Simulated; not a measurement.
Debugging energies of removing a hydrogen of CH5BF2Si, SMILES BC(F)[SiH2]F (the DFT code, driven from Python).

`ch5bf2si.xyz`
```text
10

B    -0.21440   -1.03250   -1.17270
C    -0.28150   -0.62350    0.35860
F     0.50110   -1.49920    1.03520
Si    0.42240    1.13360    0.59990
F    -0.65970    2.20010   -0.21960
H    -1.26820   -1.25810   -1.73630
H     0.78140   -0.98800   -1.78180
H    -1.27550   -0.67730    0.74250
H     0.36020    1.45660    2.08140
H     1.71730    1.23730    0.09580
```

The script, `bde.py`:
```python
import dft as az


def total_energy(molecule, charge=0, unpaired=0):
    calc = molecule.calculation().basis(gaussian="def2-TZVP").functional("R2SCAN0")
    if charge:
        calc = calc.charge(charge)
    if unpaired:
        calc = calc.spin("collinear", total=unpaired)
    report = calc.run().report()
    if report["published_state_doubts"]:
        print("  doubts:", report["published_state_doubts"])
    return report["free_energy_ev"]

def without(molecule, index):
    rest = az.Crystal.molecule()
    for i, site in enumerate(molecule.cartesian_sites):
        if i != index:
            rest = rest.atom(site.symbol, site.position_ang)
    return rest


def main() -> None:
    molecule = az.Crystal.molecule_from_extxyz("ch5bf2si.xyz")

    whole = total_energy(molecule, 0)
    hydrogen = total_energy(az.Crystal.molecule().atom("H", (0, 0, 0)), 0, 1)
    print(f"E(molecule) = {whole:.5f} eV, E(H) = {hydrogen:.5f} eV")
    for index in [6, 7, 9]:
        radical = total_energy(without(molecule, index), 0, 1)
        print(f"H{index}: homolysis {23.060548 * (radical + hydrogen - whole):.1f} kcal/mol")
        anion = total_energy(without(molecule, index), -1)
        print(f"H{index}: loss of a proton {23.060548 * (anion - whole):.1f} kcal/mol")


if __name__ == "__main__":
    main()
```

```console
$ python bde.py
Traceback (most recent call last):
  File "bde.py", line 37, in <module>
    main()
    ~~~~^^
  File "bde.py", line 26, in main
    whole = total_energy(molecule, 0)
  File "bde.py", line 10, in total_energy
    report = calc.run().report()
TypeError: 'dict' object is not callable
```

Why does it end like this?

The fault: report is a dict, not a method. Mended:

```diff
--- before
+++ after
@@ -9,3 +9,3 @@
         calc = calc.spin("collinear", total=unpaired)
-    report = calc.run().report()
+    report = calc.run().report
     if report["published_state_doubts"]:
```

The mended script runs so:

```console
$ python bde.py
E(molecule) = -15104.34801 eV, E(H) = -13.60215 eV
H6: homolysis 106.0 kcal/mol
H6: loss of a proton 415.5 kcal/mol
H7: homolysis 102.5 kcal/mol
H7: loss of a proton 396.4 kcal/mol
H9: homolysis 92.8 kcal/mol
H9: loss of a proton 382.2 kcal/mol
```

Caveats:
- Total energies depend on the basis set; only differences at equal settings carry meaning.
- The geometry is a force-field or estimated start, not a minimum of this method, and the basis set is short of its limit. All parts are taken at fixed geometry, without zero-point energy.
- Anions want diffuse functions, which this basis lacks.
- Run time: 120 s on 1 thread of Arm Neoverse V1 (shared host), peak memory 0.55 GiB.

(Lines on the test bed's own set-up are left out of the output.)
